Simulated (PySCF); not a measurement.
**Sm(Cp)F2: from a template to the relaxed complex**

Aim: find the relaxed shape of Sm(Cp)F2, test it by its vibrations, and read charges and levels. The structure is generated, not taken from experiment.

Computed with PySCF 2.14.0. Level: PBE0, Sm lcecp-1-SVP with ECP51, C def2-SVP, H def2-SVP, F def2-SVP; scalar-relativistic core potentials, no spin–orbit coupling.

1 further run of the same task is left out (for a known fault of the program). Runs told in other sessions of the task aren't counted.

## (1) The system as given

13 atoms, charge 0, spin multiplicity 1.

Bond lengths: Sm1–C2 2.617 Å, Sm1–C3 2.617 Å, Sm1–C4 2.617 Å, Sm1–C5 2.617 Å, Sm1–C6 2.617 Å, Sm1–F12 2.131 Å, Sm1–F13 2.131 Å, C2–C3 1.422 Å, C2–C6 1.422 Å, C2–H7 1.091 Å, C3–C4 1.422 Å, C3–H8 1.091 Å, C4–C5 1.422 Å, C4–H9 1.091 Å, C5–C6 1.422 Å, C5–H10 1.091 Å, C6–H11 1.091 Å. Angles: C2–Sm1–C3 31.5°, C2–Sm1–C4 52.2°, C2–Sm1–C5 52.2°, C2–Sm1–C6 31.5°, C2–Sm1–F12 104.9°, C2–Sm1–F13 157.5°, C3–Sm1–C4 31.5°, C3–Sm1–C5 52.2°, C3–Sm1–C6 52.2°, C3–Sm1–F12 124.9°, C3–Sm1–F13 127.5°, C4–Sm1–C5 31.5°, C4–Sm1–C6 52.2°, C4–Sm1–F12 155.9°, C4–Sm1–F13 105.6°, C5–Sm1–C6 31.5°, C5–Sm1–F12 143.9°, C5–Sm1–F13 112.0° and more.

Geometry (Å):

```
Sm    0.0000    0.0000    0.0000
C     1.1688    0.3132    2.3210
C     0.0633    1.2083    2.3210
C    -1.1296    0.4336    2.3210
C    -0.7615   -0.9403    2.3210
C     0.6590   -1.0148    2.3210
H     2.2216    0.5953    2.3710
H     0.1204    2.2968    2.3710
H    -2.1472    0.8242    2.3710
H    -1.4474   -1.7874    2.3710
H     1.2527   -1.9289    2.3710
F     1.5888    0.0000   -1.4196
F    -1.5888    0.0000   -1.4196
```

Formal oxidation states: Sm +3. Ligands: Cp is cyclopentadienyl. Each metal's 5 4f electrons lie in its core potential, so multiplicities, spins and levels count the valence alone.

## (2) SCF at the start, singlet

Contents of run.py (the lines that set the calculation):

```python
mol = gto.M(atom='''
Sm     0.00000     0.00000     0.00000
C      1.16880     0.31320     2.32100
C      0.06330     1.20830     2.32100
C     -1.12960     0.43360     2.32100
C     -0.76150    -0.94030     2.32100
C      0.65900    -1.01480     2.32100
H      2.22160     0.59530     2.37100
H      0.12040     2.29680     2.37100
H     -2.14720     0.82420     2.37100
H     -1.44740    -1.78740     2.37100
H      1.25270    -1.92890     2.37100
F      1.58880     0.00000    -1.41960
F     -1.58880     0.00000    -1.41960''',
    basis={'Sm': 'lcecp-1-SVP', 'C': 'def2-SVP', 'H': 'def2-SVP', 'F': 'def2-SVP'},
    ecp={'Sm': 'lcecp-1-SVP'},
    charge=0, spin=0)
mf = dft.RKS(mol, xc='PBE0')
mf.grids.atom_grid = (50, 194)  # f atoms: unpruned, at least (60, 302)
mf = mf.density_fit()  # fitting sets: Sm AutoAux, C def2-universal-JKFIT, H def2-universal-JKFIT, F def2-universal-JKFIT
mf.conv_tol = 1e-08; mf.max_cycle = 55
mf.kernel(dm0)  # dm0: free metal ions and neutral atoms
```

Launch:

```sh
$ OMP_NUM_THREADS=4 python run.py
```

Standard output:

```text
init E= -432.068830954447
  HOMO = -0.224241144799272  LUMO = -0.106174199683782  gap/eV = 3.21277
cycle= 1 E= -427.32761106773  delta_E= 4.74  |g|= 0.559  |ddm|= 4.27
  HOMO = -0.196723820211037  LUMO = -0.0759683207356811  gap/eV = 3.28592
cycle= 2 E= -427.132735062919  delta_E= 0.195  |g|= 1.22  |ddm|= 1.66
  HOMO = -0.281883429375649  LUMO = -0.0608000482287124  gap/eV = 6.01599
cycle= 3 E= -427.409240209137  delta_E= -0.277  |g|= 0.11  |ddm|= 0.954
  HOMO = -0.271688575995735  LUMO = -0.0718622988673481  gap/eV = 5.43755
cycle= 4 E= -427.412303768629  delta_E= -0.00306  |g|= 0.0496  |ddm|= 0.228
  HOMO = -0.275220287377856  LUMO = -0.0703151855963853  gap/eV = 5.57575
cycle= 5 E= -427.41286852704  delta_E= -0.000565  |g|= 0.011  |ddm|= 0.0545
  HOMO = -0.273975133982324  LUMO = -0.0693047008088641  gap/eV = 5.56937
cycle= 6 E= -427.412897629472  delta_E= -2.91e-05  |g|= 0.00147  |ddm|= 0.0151
  HOMO = -0.274120724826724  LUMO = -0.0694437023648327  gap/eV = 5.56955
cycle= 7 E= -427.412898141231  delta_E= -5.12e-07  |g|= 0.000434  |ddm|= 0.00298
  HOMO = -0.274135330269858  LUMO = -0.0694540294683641  gap/eV = 5.56966
cycle= 8 E= -427.412898180589  delta_E= -3.94e-08  |g|= 0.000141  |ddm|= 0.000604
  HOMO = -0.274122854529541  LUMO = -0.0694510594716569  gap/eV = 5.56940
cycle= 9 E= -427.412898184938  delta_E= -4.35e-09  |g|= 4.34e-05  |ddm|= 0.000175
  HOMO = -0.274126331266487  LUMO = -0.0694520142759387  gap/eV = 5.56947
Extra cycle  E= -427.412898184289  delta_E= 6.49e-10  |g|= 6.95e-05  |ddm|= 0.000126
converged SCF energy = -427.412898184289
```

Run time: 6.8 s. Hardware: 4 threads of Intel Xeon at 2.70GHz, shared host; peak memory 0.89 GiB.

It gives: E = -427.412898 Eh, HOMO -7.46 eV, LUMO -1.89 eV, Mulliken charge on Sm1 +1.16 e. 

## (3) Relaxation, singlet

No symmetry is imposed.

Contents of run.py (the lines that set the calculation):

```python
mol = gto.M(atom='''
Sm     0.00000     0.00000    -0.38151
C      1.16880     0.31320     1.93949
C      0.06330     1.20830     1.93949
C     -1.12960     0.43360     1.93949
C     -0.76150    -0.94030     1.93949
C      0.65900    -1.01480     1.93949
H      2.22160     0.59530     1.98949
H      0.12040     2.29680     1.98949
H     -2.14720     0.82420     1.98949
H     -1.44740    -1.78740     1.98949
H      1.25270    -1.92890     1.98949
F      1.58880     0.00000    -1.80111
F     -1.58880     0.00000    -1.80111''',
    basis={'Sm': 'lcecp-1-SVP', 'C': 'def2-SVP', 'H': 'def2-SVP', 'F': 'def2-SVP'},
    ecp={'Sm': 'lcecp-1-SVP'},
    charge=0, spin=0)
mf = dft.RKS(mol, xc='PBE0')
mf.grids.atom_grid = (50, 194)  # f atoms: unpruned, at least (60, 302)
mf = mf.density_fit()  # fitting sets: Sm AutoAux, C def2-universal-JKFIT, H def2-universal-JKFIT, F def2-universal-JKFIT
mf.conv_tol = 1e-08; mf.max_cycle = 55
mf.kernel(dm0)  # dm0: an SCF of this state at this start
# quasi-Newton relaxation in Cartesian coordinates to a largest gradient under 0.00045 Eh/bohr, steps kept in the point group
```

Launch:

```sh
$ OMP_NUM_THREADS=4 python run.py
```

The driver keeps no SCF log for this step, only its results.

Wall time 2 min (4 threads of Intel Xeon at 2.70GHz, shared host).

Along the way:

```tsv
step	energy from step 1 (eV)	largest force component (eV/Å)
1	0.0000	4.0922
2	-0.1701	2.6280
3	-0.2921	0.5293
4	-0.3284	0.2851
5	-0.3471	0.0848
6	-0.3493	0.0775
7	-0.3511	0.0527
8	-0.3516	0.0387
9	-0.3524	0.0154
10	-0.3528	0.0133
11	-0.3529	0.0051
```

Close pairs (by a distance rule), those that changed most:

```tsv
bond	before (Å)	after (Å)	change (Å)
Sm1–C2	2.617	2.747	+0.129
Sm1–C4	2.617	2.746	+0.128
Sm1–C5	2.617	2.736	+0.119
Sm1–C6	2.617	2.734	+0.116
Sm1–C3	2.617	2.727	+0.110
Sm1–F13	2.131	2.066	-0.064
Sm1–F12	2.131	2.066	-0.064
C4–C5	1.422	1.411	-0.011
```

It ends in C1 at E = -427.425868 Eh.

```tsv
atom	x (Å)	y (Å)	z (Å)
Sm1	-0.0016	-0.0032	-0.5250
C2	1.1674	0.3096	1.9410
C3	0.0636	1.2010	1.9213
C4	-1.1286	0.4292	1.9413
C5	-0.7624	-0.9337	1.9329
C6	0.6601	-1.0081	1.9299
H7	2.2211	0.5910	1.9540
H8	0.1211	2.2907	1.9636
H9	-2.1473	0.8191	1.9577
H10	-1.4503	-1.7806	1.9640
H11	1.2557	-1.9223	1.9629
F12	1.7394	0.0044	-1.6377
F13	-1.7381	0.0029	-1.6447
```

## (4) The relaxed geometry turned into its symmetry frame

Contents of run.py (the lines that set the calculation):

```python
mol = gto.M(atom='''
Sm    -0.00074    -0.00174    -0.46131
C      1.16818     0.31108     2.00474
C      0.06446     1.20252     1.98502
C     -1.12782     0.43065     2.00501
C     -0.76156    -0.93227     1.99668
C      0.66091    -1.00663     1.99367
H      2.22194     0.59249     2.01771
H      0.12196     2.29220     2.02733
H     -2.14648     0.82055     2.02139
H     -1.44950    -1.77910     2.02771
H      1.25650    -1.92086     2.02668
F      1.74028     0.00590    -1.57398
F     -1.73723     0.00434    -1.58098''',
    basis={'Sm': 'lcecp-1-SVP', 'C': 'def2-SVP', 'H': 'def2-SVP', 'F': 'def2-SVP'},
    ecp={'Sm': 'lcecp-1-SVP'},
    charge=0, spin=0)
mf = dft.RKS(mol, xc='PBE0')
mf.grids.atom_grid = (50, 194)  # f atoms: unpruned, at least (60, 302)
mf = mf.density_fit()  # fitting sets: Sm AutoAux, C def2-universal-JKFIT, H def2-universal-JKFIT, F def2-universal-JKFIT
mf.conv_tol = 1e-08; mf.max_cycle = 55
mf.kernel(dm0)  # dm0: free metal ions and neutral atoms
```

Launch:

```sh
$ OMP_NUM_THREADS=4 python run.py
```

Standard output:

```text
init E= -432.075905546467
  HOMO = -0.212408281947076  LUMO = -0.108100794183184  gap/eV = 2.83835
cycle= 1 E= -427.347933014224  delta_E= 4.73  |g|= 0.543  |ddm|= 4.26
  HOMO = -0.232042853085364  LUMO = -0.0654024032959732  gap/eV = 4.53452
cycle= 2 E= -427.211551662291  delta_E= 0.136  |g|= 1.07  |ddm|= 1.48
  HOMO = -0.266870723469571  LUMO = -0.0595419024997064  gap/eV = 5.64170
cycle= 3 E= -427.422859939904  delta_E= -0.211  |g|= 0.099  |ddm|= 0.796
  HOMO = -0.255971066240607  LUMO = -0.0706711998090306  gap/eV = 5.04227
cycle= 4 E= -427.425328060503  delta_E= -0.00247  |g|= 0.0471  |ddm|= 0.21
  HOMO = -0.259492368886129  LUMO = -0.0691940944537173  gap/eV = 5.17828
cycle= 5 E= -427.425844074145  delta_E= -0.000516  |g|= 0.00984  |ddm|= 0.051
  HOMO = -0.258392629022491  LUMO = -0.0683480684334015  gap/eV = 5.17138
cycle= 6 E= -427.425867259765  delta_E= -2.32e-05  |g|= 0.00131  |ddm|= 0.0142
  HOMO = -0.258569196600908  LUMO = -0.068455092321642  gap/eV = 5.17327
cycle= 7 E= -427.425867680866  delta_E= -4.21e-07  |g|= 0.000375  |ddm|= 0.00263
  HOMO = -0.258576536407611  LUMO = -0.0684642629229444  gap/eV = 5.17322
cycle= 8 E= -427.425867711054  delta_E= -3.02e-08  |g|= 0.000117  |ddm|= 0.000521
  HOMO = -0.258565564001411  LUMO = -0.0684620027525185  gap/eV = 5.17298
cycle= 9 E= -427.425867714156  delta_E= -3.1e-09  |g|= 3.48e-05  |ddm|= 0.000146
  HOMO = -0.258567893440394  LUMO = -0.0684617269451095  gap/eV = 5.17305
Extra cycle  E= -427.425867713828  delta_E= 3.28e-10  |g|= 5.15e-05  |ddm|= 9.67e-05
converged SCF energy = -427.425867713828
```

It took 5.3 s on 4 threads of Intel Xeon at 2.70GHz, shared host.

Read off: E = -427.425868 Eh, HOMO -7.04 eV, LUMO -1.86 eV, Mulliken charge on Sm1 +1.20 e. 

## (5) Frequencies and infrared intensities

Edit run.py (the lines that set the calculation) of step 4 so:

```diff
@@ -20,3 +20,4 @@
 mf = mf.density_fit()  # fitting sets: Sm AutoAux, C def2-universal-JKFIT, H def2-universal-JKFIT, F def2-universal-JKFIT
-mf.conv_tol = 1e-08; mf.max_cycle = 55
-mf.kernel(dm0)  # dm0: free metal ions and neutral atoms
+mf.conv_tol = 1e-10; mf.max_cycle = 55
+mf.kernel(dm0)  # dm0: the density of the relaxed state
+# Hessian and dipole derivatives by central differences of gradients, 0.02 bohr
```

Launch:

```sh
$ OMP_NUM_THREADS=4 python run.py
```

No log is kept here; the results follow.

Run time: 12 min. Hardware: 4 threads of Intel Xeon at 2.70GHz, shared host.

Point group C1; negative numbers are unstable modes, and those under 60 cm⁻¹ are near the numerical noise:

```tsv
cm⁻¹	km/mol
21	0.1
47	41.9
62	5.2
120	12.0
230	0.0
245	1.1
261	30.9
553	131.6
558	121.2
628	0.9
629	1.1
793	7.7
795	169.1
808	5.7
849	1.3
850	0.1
909	0.2
911	0.6
1028	27.0
1035	23.9
1072	0.5
1072	0.5
1164	0.9
1274	0.0
1434	0.0
1436	1.6
1480	0.2
1491	0.7
3230	0.1
3231	0.1
3245	0.2
3254	0.0
3261	0.0
```

## (6) Charges, bond orders and levels

Contents of run.py (the lines that set the calculation):

```python
mol = gto.M(atom='''
Sm    -0.00157    -0.00321    -0.52504
C      1.16735     0.30961     1.94102
C      0.06363     1.20105     1.92129
C     -1.12865     0.42918     1.94128
C     -0.76240    -0.93374     1.93295
C      0.66008    -1.00810     1.92994
H      2.22110     0.59102     1.95398
H      0.12113     2.29073     1.96360
H     -2.14731     0.81908     1.95767
H     -1.45033    -1.78058     1.96398
H      1.25567    -1.92233     1.96295
F      1.73945     0.00443    -1.63771
F     -1.73806     0.00287    -1.64471''',
    basis={'Sm': 'lcecp-1-SVP', 'C': 'def2-SVP', 'H': 'def2-SVP', 'F': 'def2-SVP'},
    ecp={'Sm': 'lcecp-1-SVP'},
    charge=0, spin=0)
mf = dft.RKS(mol, xc='PBE0')
mf.grids.atom_grid = (75, 302)  # f atoms: unpruned, at least (60, 302)
mf = mf.density_fit()  # fitting sets: Sm AutoAux, C def2-universal-JKFIT, H def2-universal-JKFIT, F def2-universal-JKFIT
mf.conv_tol = 1e-09; mf.max_cycle = 55
mf.kernel(dm0)  # dm0: the density of the relaxed state
```

Launch:

```sh
$ OMP_NUM_THREADS=4 python run.py
```

Standard output:

```text
init E= -427.425865153915
  HOMO = -0.258560302129037  LUMO = -0.0684618082652371  gap/eV = 5.17284
cycle= 1 E= -427.425865160202  delta_E= -6.29e-09  |g|= 0.000162  |ddm|= 0.0011
  HOMO = -0.258579710346425  LUMO = -0.0684694144237383  gap/eV = 5.17316
cycle= 2 E= -427.42586515046  delta_E= 9.74e-09  |g|= 0.000281  |ddm|= 0.000373
  HOMO = -0.258570011849146  LUMO = -0.0684649503460832  gap/eV = 5.17302
cycle= 3 E= -427.425865165365  delta_E= -1.49e-08  |g|= 1.29e-05  |ddm|= 0.000228
  HOMO = -0.258568385388492  LUMO = -0.0684648423732668  gap/eV = 5.17298
cycle= 4 E= -427.425865165403  delta_E= -3.77e-11  |g|= 3.12e-06  |ddm|= 2.17e-05
  HOMO = -0.258569171079267  LUMO = -0.0684647578874227  gap/eV = 5.17300
Extra cycle  E= -427.425865165401  delta_E= 1.93e-12  |g|= 4.14e-06  |ddm|= 8.81e-06
converged SCF energy = -427.425865165401
```

Wall time 34 s (4 threads of Intel Xeon at 2.70GHz, shared host).

It gives: E = -427.425865 Eh, HOMO -7.04 eV, LUMO -1.86 eV, Mulliken charge on Sm1 +1.20 e, largest force component 0.007 eV/Å. 

Löwdin charges:

Sm1 0.75; C2 -0.07; C3 -0.08; C4 -0.07; C5 -0.08; C6 -0.08; H7 0.05; H8 0.05; H9 0.05; H10 0.05; H11 0.05; F12 -0.32; F13 -0.32

Mulliken charges: Sm1 +1.20, C2 -0.08, C3 -0.17, C4 -0.09, C5 -0.13, C6 -0.14, H7 +0.06, H8 +0.06, H9 +0.06, H10 +0.06, H11 +0.06, F12 -0.43, F13 -0.43 e.

Contacts (the nearest donor of each ligand) and Mayer bond orders:

```tsv
contact	distance (Å)	bond order
Sm1–C3 (Cp)	2.727	0.27
Sm1–F12 (F)	2.066	1.00
Sm1–F13 (F)	2.066	1.00
```

Mulliken populations of Sm1 outside the core potential: s 2.15, p 6.30, d 1.26, f 0.09.

The fields below are evaluated on a grid from the run's orbitals.

Frontier orbitals at PBE0, with the share of their density that lies nearest to each atom:

```tsv
orbital	energy (eV)	lies on
HOMO	-7.04	C2, C4 about 26 % each; C5 14 %; C6 11 %
LUMO	-1.86	Sm1 59 %; F12, F13 about 9 % each; H8 7 %
```

ELF in a plane through or near 4 of the atoms.

Ten even steps from ' ' (0.00) to '@' (1.00):
```
                                                        
                                                        
                                                        
                            --****--                    
        ..::----::        --%%@@@@%%--                  
        --++****++::      ==@@@@@@@@==                  
      ..==##%%%%**--    ::++%%@@@@%%==::                
      ..--**####==..    ::**++....**++--..              
        ..::....--##**::..++##++**##++::                
              ==%%%%%%++::--****##**--                  
              ==%%%%%%++::--******++--                  
        ..::....--****::..++########++::                
      ..--**####==..    ::**++--::**++--..              
      ..==##%%%%**--    ::++%%@@@@##==::                
        --++****++::    ..++@@@@@@@@==..                
        ..::----::        ==@@@@@@@@==                  
                          ..++%%%%++..                  
                                                        
                                                        
                                                        
```
The map spans 10.9 Å across and 9.6 Å up, centred on the molecule. Atoms in the plane (x, y in Å): C2 (0.7, -1.2), C4 (0.7, 1.1), H7 (0.7, -2.2), H9 (0.8, 2.1).

On the surface of density 0.002 e/bohr³ the electrostatic potential runs from -1.80 V near F13 to 5.00 V near Sm1.

## (7) What came out

| quantity | value |
| --- | --- |
| state and point group | singlet in the valence, C1 |
| modes | 21 to 3261 cm⁻¹, none unstable |
| strongest infrared band (modes within 1.5 cm⁻¹ summed) | 795 cm⁻¹ (169 km/mol) |
| zero-point energy | 2.354 eV |
| ideal gas, 298 K, 1 bar | S = 431.7, Cp = 131.5 J/(mol K) |
| metal–ligand contacts | 2.07 to 2.73 Å |
| frontier levels | HOMO -7.04 eV, LUMO -1.86 eV |
| dipole | 1.89 D |
| mean polarisability | 11.3 Å³ |

**Reading.** All modes are real within the noise of the softest ones, so the structure is a minimum. The metal carries +0.75 e by Löwdin's partition against a formal +3, and bond orders to the nearest donors reach 1.00. Both measures hang on the basis. One start shape was tried, so another isomer may lie lower. The bases are small and lack diffuse functions. Spin–orbit coupling is left out. The core potential fixes the 4f count, so no charge can pass from the ligands into that shell.
